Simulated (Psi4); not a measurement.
# One shape, several levels: WCl6 (SMILES Cl[W](Cl)(Cl)(Cl)(Cl)Cl)

Aim: a comparison of 3 runs (B3LYP/def2-SVP, BHLYP/def2-SVP, M06-L/def2-SVP) of WCl6. 

The results are computed with Psi4 1.11.

3 further runs of the same task are left out: 3 that didn't finish.

## 1. The structure to begin with

The species is WCl6 (7 atoms), meant as a singlet with charge 0. SMILES: `Cl[W](Cl)(Cl)(Cl)(Cl)Cl`. The shape is that of a PBE0-D4/def2-TZVP optimisation.

Bond lengths: Cl1–W2 2.287 Å, W2–Cl3 2.287 Å, W2–Cl4 2.287 Å, W2–Cl5 2.287 Å, W2–Cl6 2.287 Å, W2–Cl7 2.287 Å. Some angles: Cl1–W2–Cl3 90.0°, Cl1–W2–Cl4 90.0°, Cl1–W2–Cl5 180.0°, Cl1–W2–Cl6 90.0°, Cl1–W2–Cl7 90.0°, Cl3–W2–Cl4 180.0°, Cl3–W2–Cl5 90.0°, Cl3–W2–Cl6 90.0°, Cl3–W2–Cl7 90.0°, Cl4–W2–Cl5 90.0°.

## 2. Energy and forces at B3LYP/def2-SVP (core potential) (run 1)

File cl6w.py:

```python
import psi4

psi4.set_memory(2200000000)
psi4.set_num_threads(1)
psi4.set_output_file('psi4.out', False)

mol = psi4.geometry("""
0 1
Cl    -1.314490    -1.469940     1.159000
W      0.000000     0.000000     0.000000
Cl     1.112910     0.525000     1.928130
Cl    -1.112940    -0.525000    -1.928110
Cl     1.314510     1.469920    -1.159020
Cl    -1.505070     1.672020     0.413510
Cl     1.505090    -1.672000    -0.413520
symmetry c1
""")

options = {'basis': 'def2-SVP', 'reference': 'rks', 'puream': True, 'e_convergence': 1e-09, 'd_convergence': 1e-08, 'scf_type': 'pk', 'dft_radial_points': 99, 'dft_spherical_points': 590}
psi4.set_options(options)

E, wfn = psi4.gradient('b3lyp', molecule=mol, return_wfn=True)
psi4.oeprop(wfn, 'MULLIKEN_CHARGES', 'LOWDIN_CHARGES', 'QUADRUPOLE', title='B3LYP')
print('gradient / Eh bohr^-1')
print(E.np.round(6))
print(f'energy = {wfn.energy():.10f} Eh')
for k, v in sorted(psi4.core.scalar_variables().items()):
    print(f'{k:45s} {v:18.10f}')
```

The run is started by

```console
$ python cl6w.py
```

psi4.out:

```text
[...]
    !!!  WARNING: ECP capability is in beta. Please check occupations closely.  !!!
[...]
  Running in c1 symmetry.
[...]
  Nuclear repulsion =  997.990864722118772
[...]
  Multiplicity = 1
[...]
  Nalpha       = 58
  Nbeta        = 58
[...]
    Number of basis functions: 140
[...]
   @RKS iter   1: -2827.12079434276984    3.85607e-01   7.46341e-03 ADIIS/DIIS
[...]
   @RKS iter  12: -2827.74929815496398   -3.09228e-11   6.57842e-09 DIIS
[...]
  @RKS Final Energy: -2827.74929815496398
   => Energetics <=
    Nuclear Repulsion Energy =            997.9908647221187721
    One-Electron Energy =               -5915.2028189394950459
    Two-Electron Energy =                2232.2504065300668117
    DFT Exchange-Correlation Energy =    -142.7877504676548313
    Empirical Dispersion Energy =           0.0000000000000000
    VV10 Nonlocal Energy =                  0.0000000000000000
    Total Energy =                      -2827.7492981549639808
[...]
  -Total Gradient:
     Atom            X                  Y                   Z
    ------   -----------------  -----------------  -----------------
       1        0.008327482209     0.009305702102    -0.007355516220
       2       -0.000001742225    -0.000001341717     0.000000728883
       3       -0.007046703535    -0.003336475367    -0.012221613711
       4        0.007046648223     0.003336461665     0.012222760021
       5       -0.008325728287    -0.009304480941     0.007353792215
       6        0.009524809884    -0.010598083191    -0.002620302294
       7       -0.009524753335     0.010598231459     0.002620155229
[...]
 Multipole Moments:
 ------------------------------------------------------------------------------------
     Multipole            Electronic (a.u.)      Nuclear  (a.u.)        Total (a.u.)
 ------------------------------------------------------------------------------------
 L = 1.  Multiply by 2.5417464519 to convert [e a0] to [Debye]
 Dipole X            :         -0.0001439            0.0001266           -0.0000173
 Dipole Y            :         -0.0000121            0.0000000           -0.0000121
 Dipole Z            :          0.0001362           -0.0001266            0.0000096
 Magnitude           :                                                    0.0000232
 L = 2.  Multiply by 1.3450342976 to convert [e a0^2] to [Debye ang]
 Quadrupole XX       :       -709.4598159          635.2226396          -74.2371763
 Quadrupole XY       :          0.0000139           -0.0000244           -0.0000105
[...]
  Mulliken Charges: (a.u.)
   Center  Symbol    Alpha    Beta     Spin     Total
       1    CL     8.56349  8.56349  0.00000 -0.12699
       2     W     6.61903  6.61903  0.00000  0.76194
       3    CL     8.56349  8.56349  0.00000 -0.12698
       4    CL     8.56349  8.56349  0.00000 -0.12698
       5    CL     8.56349  8.56349  0.00000 -0.12699
       6    CL     8.56350  8.56350  0.00000 -0.12700
       7    CL     8.56350  8.56350  0.00000 -0.12700
   Total alpha = 58.00000, Total beta = 58.00000, Total charge = -0.00000
  Lowdin Charges: (a.u.)
[...]
```

On the terminal:

```text
gradient / Eh bohr^-1
[[ 8.3270e-03  9.3060e-03 -7.3560e-03]
 [-2.0000e-06 -1.0000e-06  1.0000e-06]
 [-7.0470e-03 -3.3360e-03 -1.2222e-02]
 [ 7.0470e-03  3.3360e-03  1.2223e-02]
 [-8.3260e-03 -9.3040e-03  7.3540e-03]
 [ 9.5250e-03 -1.0598e-02 -2.6200e-03]
 [-9.5250e-03  1.0598e-02  2.6200e-03]]
energy = -2827.7492981550 Eh
CURRENT ENERGY                                  -2827.7492981550
CURRENT REFERENCE ENERGY                        -2827.7492981550
DD SOLVATION ENERGY                                 0.0000000000
DFT FUNCTIONAL TOTAL ENERGY                     -2827.7492981550
DFT TOTAL ENERGY                                -2827.7492981550
DFT VV10 ENERGY                                     0.0000000000
DFT XC ENERGY                                    -142.7877504677
GRID ELECTRONS ALPHA                               58.0000008697
GRID ELECTRONS BETA                                58.0000008697
GRID ELECTRONS TOTAL                              116.0000017394
NUCLEAR REPULSION ENERGY                          997.9908647221
ONE-ELECTRON ENERGY                             -5915.2028189395
PCM POLARIZATION ENERGY                             0.0000000000
PE ENERGY                                           0.0000000000
SCF ITERATION ENERGY                            -2827.7492981550
SCF ITERATIONS                                     12.0000000000
SCF TOTAL ENERGY                                -2827.7492981550
TWO-ELECTRON ENERGY                              2232.2504065301
XC GRID RADIAL POINTS                              99.0000000000
XC GRID SPHERICAL POINTS                          590.0000000000
XC GRID TOTAL POINTS                           385375.0000000000
```

It took 64 s on 1 thread of Intel Xeon Platinum 8259CL at 2.50GHz (Skylake/Cascade Lake), shared host; peak memory 1.1 GiB.

## 3. Energy and gradient at BHLYP/def2-SVP (core potential) (run 2)

File cl6w.py:

```python
import psi4

psi4.set_memory('2200 MB')
psi4.set_num_threads(1)
psi4.set_output_file('cl6w.out', False)

molecule = psi4.geometry("""
0 1
Cl    -1.314490    -1.469940     1.159000
W      0.000000     0.000000     0.000000
Cl     1.112910     0.525000     1.928130
Cl    -1.112940    -0.525000    -1.928110
Cl     1.314510     1.469920    -1.159020
Cl    -1.505070     1.672020     0.413510
Cl     1.505090    -1.672000    -0.413520
symmetry c1
""")

psi4.set_options({
    'basis': 'def2-SVP',
    'reference': 'rks',
    'puream': True,
    'e_convergence': 1e-09,
    'd_convergence': 1e-08,
    'scf_type': 'pk',
    'dft_radial_points': 99,
    'dft_spherical_points': 590,
})

energy_value, wavefunction = psi4.gradient("BHHLYP", return_wfn=True)
psi4.oeprop(wavefunction, "DIPOLE", "WIBERG_LOWDIN_INDICES", "MAYER_INDICES")
print('gradient / Eh bohr^-1')
print(energy_value.np.round(6))
print(f'energy = {wavefunction.energy():.10f} Eh')
```

The run is started by

```console
$ python cl6w.py
```

cl6w.out, cut to the lines that bear on the results:

```text
[...]
    !!!  WARNING: ECP capability is in beta. Please check occupations closely.  !!!
[...]
  Running in c1 symmetry.
[...]
  Nuclear repulsion =  997.990864722118772
[...]
  Multiplicity = 1
[...]
  Nalpha       = 58
  Nbeta        = 58
[...]
    Number of basis functions: 140
[...]
   @RKS iter   1: -2826.88922622398604    2.54130e-01   7.21503e-03 ADIIS/DIIS
[...]
   @RKS iter  13: -2827.47662972560875   -3.31966e-11   2.02538e-09 DIIS
[...]
  @RKS Final Energy: -2827.47662972560875
   => Energetics <=
    Nuclear Repulsion Energy =            997.9908647221187721
    One-Electron Energy =               -5914.4040246740023576
    Two-Electron Energy =                2179.8370627693279857
    DFT Exchange-Correlation Energy =     -90.9005325430533873
    Empirical Dispersion Energy =           0.0000000000000000
    VV10 Nonlocal Energy =                  0.0000000000000000
    Total Energy =                      -2827.4766297256087455
[...]
  -Total Gradient:
     Atom            X                  Y                   Z
    ------   -----------------  -----------------  -----------------
       1        0.003178163048     0.003548769761    -0.002809920367
       2       -0.000001685923    -0.000001290394     0.000000712411
       3       -0.002689005931    -0.001275770828    -0.004664760764
       4        0.002688924427     0.001275739452     0.004665920020
       5       -0.003176429696    -0.003547600702     0.002808201374
       6        0.003632290280    -0.004044985805    -0.000999498655
       7       -0.003632247518     0.004045147807     0.000999348856
[...]
 Multipole Moments:
 ------------------------------------------------------------------------------------
     Multipole            Electronic (a.u.)      Nuclear  (a.u.)        Total (a.u.)
 ------------------------------------------------------------------------------------
 L = 1.  Multiply by 2.5417464519 to convert [e a0] to [Debye]
 Dipole X            :         -0.0001463            0.0001266           -0.0000197
 Dipole Y            :         -0.0000139            0.0000000           -0.0000139
 Dipole Z            :          0.0001375           -0.0001266            0.0000109
 Magnitude           :                                                    0.0000264
[...]
```

The script printed:

```text
gradient / Eh bohr^-1
[[ 3.178e-03  3.549e-03 -2.810e-03]
 [-2.000e-06 -1.000e-06  1.000e-06]
 [-2.689e-03 -1.276e-03 -4.665e-03]
 [ 2.689e-03  1.276e-03  4.666e-03]
 [-3.176e-03 -3.548e-03  2.808e-03]
 [ 3.632e-03 -4.045e-03 -9.990e-04]
 [-3.632e-03  4.045e-03  9.990e-04]]
energy = -2827.4766297256 Eh
```

Wall time 62 s (1 thread of Intel Xeon Platinum 8259CL at 2.50GHz (Skylake/Cascade Lake), shared host); peak memory 1.1 GiB.

## 4. Energy and gradient at M06-L/def2-SVP (core potential) (run 3)

File job.dat:

```
memory 2.2 GB

molecule {
  0 1
  Cl    -1.314490    -1.469940     1.159000
  W      0.000000     0.000000     0.000000
  Cl     1.112910     0.525000     1.928130
  Cl    -1.112940    -0.525000    -1.928110
  Cl     1.314510     1.469920    -1.159020
  Cl    -1.505070     1.672020     0.413510
  Cl     1.505090    -1.672000    -0.413520
  symmetry c1
}

set {
  basis                def2-SVP
  puream               true
  e_convergence        1e-09
  d_convergence        1e-08
  scf_type             pk
  dft_radial_points    99
  dft_spherical_points 590
}

e_tot, wfn = gradient('m06-l', return_wfn=True)
oeprop(wfn, 'DIPOLE', 'QUADRUPOLE', 'MULLIKEN_CHARGES')
```

The run is started by

```console
$ psi4 job.dat job.out -n 1
```

job.out, cut to the lines that bear on the results:

```text
[...]
    !!!  WARNING: ECP capability is in beta. Please check occupations closely.  !!!
[...]
  Running in c1 symmetry.
[...]
  Nuclear repulsion =  997.990864722118772
[...]
  Multiplicity = 1
[...]
  Nalpha       = 58
  Nbeta        = 58
[...]
    Number of basis functions: 140
[...]
   @RKS iter   1: -2827.06884214601587    4.34568e-01   7.63680e-03 DIIS/ADIIS
[...]
   @RKS iter  13: -2827.73876666595015   -1.04592e-11   1.17084e-09 DIIS
[...]
  @RKS Final Energy: -2827.73876666595015
   => Energetics <=
    Nuclear Repulsion Energy =            997.9908647221187721
    One-Electron Energy =               -5915.2435216397734621
    Two-Electron Energy =                2266.7744983931370371
    DFT Exchange-Correlation Energy =    -177.2606081414329253
    Empirical Dispersion Energy =           0.0000000000000000
    VV10 Nonlocal Energy =                  0.0000000000000000
    Total Energy =                      -2827.7387666659501519
[...]
  -Total Gradient:
     Atom            X                  Y                   Z
    ------   -----------------  -----------------  -----------------
       1        0.008139220971     0.009200518820    -0.007293552705
       2       -0.000001746345    -0.000001318218     0.000000737884
       3       -0.006726408037    -0.003325931625    -0.012213598849
       4        0.006726259637     0.003325931073     0.012214725122
       5       -0.008137547252    -0.009199420883     0.007291821767
       6        0.009418826489    -0.010490586652    -0.002778806367
       7       -0.009418734990     0.010490784850     0.002778601080
[...]
 Multipole Moments:
 ------------------------------------------------------------------------------------
     Multipole            Electronic (a.u.)      Nuclear  (a.u.)        Total (a.u.)
 ------------------------------------------------------------------------------------
[...]
  Mulliken Charges: (a.u.)
   Center  Symbol    Alpha    Beta     Spin     Total
       1    CL     8.61040  8.61040  0.00000 -0.22081
       2     W     6.33782  6.33782  0.00000  1.32437
       3    CL     8.61042  8.61042  0.00000 -0.22083
       4    CL     8.61042  8.61042  0.00000 -0.22083
       5    CL     8.61041  8.61041  0.00000 -0.22081
       6    CL     8.61027  8.61027  0.00000 -0.22054
       7    CL     8.61027  8.61027  0.00000 -0.22054
   Total alpha = 58.00000, Total beta = 58.00000, Total charge = -0.00000
    Psi4 run time: 0:01:42.68
```

Wall time 1.7 min (1 thread of Intel Xeon Platinum 8259CL at 2.50GHz (Skylake/Cascade Lake), shared host); peak memory 1.1 GiB.

## 5. Overview of the runs

```
run                            level   energy (Eh)  dipole moment (D)  HOMO energy (eV)  LUMO energy (eV)  wall time
  1  B3LYP/def2-SVP (core potential)  -2827.749298               0.00             -8.86             -5.29       64 s
  2  BHLYP/def2-SVP (core potential)  -2827.476630               0.00            -10.41             -4.63       62 s
  3  M06-L/def2-SVP (core potential)  -2827.738767               0.00             -8.37             -5.94    1.7 min
```

## 6. Summary of results

| quantity | value |
| --- | --- |
| run 3: total energy | -2827.73877 Eh |
| run 3: dipole moment | 0.00 D |
| run 3: HOMO energy | -8.37 eV |
| run 3: LUMO energy | -5.94 eV |
| run 3: HOMO–LUMO gap | 2.43 eV |
| run 3: largest force on an atom | 0.739 eV/Å |

**Reading.** The HOMO–LUMO gap runs from 2.43 eV (M06-L/def2-SVP) to 5.78 eV (BHLYP/def2-SVP). Totals of different functionals can't be ranked against each other. All runs together took 3.8 min, the longest 1.7 min.
